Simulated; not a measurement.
# HfH2: the cost of one run

Program: an electronic-structure code. Level of theory: DFT PBE, scalar-relativistic, plane waves, PAW. These are calculated values, not measurements.

1 further run of the same task is left out (set aside as unsound or not needed).

### Step 1. The structure to begin with

It takes space group I4/mmm (No. 139, tetragonal). Conventional cell: a = 3.491 Å, b = 3.491 Å, c = 4.308 Å, α = 90.00°, β = 90.00°, γ = 90.00°. Hf (site symmetry 4/mmm) is surrounded by 8 H at 2.05 Å. H (site symmetry -4m2) is surrounded by 4 Hf at 2.05 Å.

As a file:

```cif
data_structure
_symmetry_space_group_name_H-M 'P 1'
_symmetry_Int_Tables_number 1
_cell_length_a 3.2764
_cell_length_b 3.2764
_cell_length_c 3.2764
_cell_angle_alpha 115.613
_cell_angle_beta 115.613
_cell_angle_gamma 97.782
_cell_volume 26.26
loop_
_atom_site_label
_atom_site_type_symbol
_atom_site_fract_x
_atom_site_fract_y
_atom_site_fract_z
_atom_site_occupancy
Hf1 Hf 0.00000 0.00000 0.00000 1
H1 H 0.75000 0.25000 0.50000 1
H2 H 0.25000 0.75000 0.50000 1
```

It is the result of an earlier relaxation at this level (volume 8.75 Å³/atom; gap on the mesh: none (metal)).

### Step 2. Static run: bands, density of states and charges

Contents of input.yaml:

```yaml
crystal:
  lattice:
    - [-1.7456058402, 1.7456058402, 2.1542174947]
    - [1.7456058402, -1.7456058402, 2.1542174947]
    - [1.7456058402, 1.7456058402, -2.1542174947]
  atoms:
    - { symbol: Hf, position: [0.0, 0.0, 0.0] }
    - { symbol: H, position: [0.75, 0.25, 0.5] }
    - { symbol: H, position: [0.25, 0.75, 0.5] }
basis:
  ecutwfc: 420
kpoints:
  mp_grid: { grid: [16, 16, 16] }
  band_path:
    path:
      - [[0.0, 0.0, 0.0], [0.0, 0.0, 0.5], [0.25, 0.25, 0.25], [0.0, 0.5, 0.0], [0.0, 0.0, 0.0], [0.5, 0.5, -0.5], [0.41415469, 0.58584531, -0.41415469]]
      - [[-0.41415469, 0.41415469, 0.41415469], [0.0, 0.0, 0.0]]
      - [[0.0, 0.0, 0.5], [-0.32830937, 0.32830937, 0.5]]
      - [[0.5, 0.5, -0.32830937], [0.5, 0.5, -0.5]]
    npoints: 14
hamiltonian:
  xc: pbe
scf:
  occupations: { method: gaussian, width: 0.1 }
  n_extra_bands: 7
output:
  forces: true
  stress: true
  eigenvalues: true
  populations: true
  dos: { projected: true, de: 0.02, nscf_kmesh: { grid: [24, 24, 24] } }
  bader: true
  write_density: true
  write_potential: true
  elf: true
  volumetric_format: npy
```

On the command line:

```bash
$ dft run input.yaml --threads 1 --pin off --max-ram 2560MiB --backend cpu --events-out ev --progress --plain --runs-dir out
```

Q: Estimate wall time and peak memory on 1 thread of an Arm CPU, shared host.

About 44 s, with a peak of 0.57 GiB.
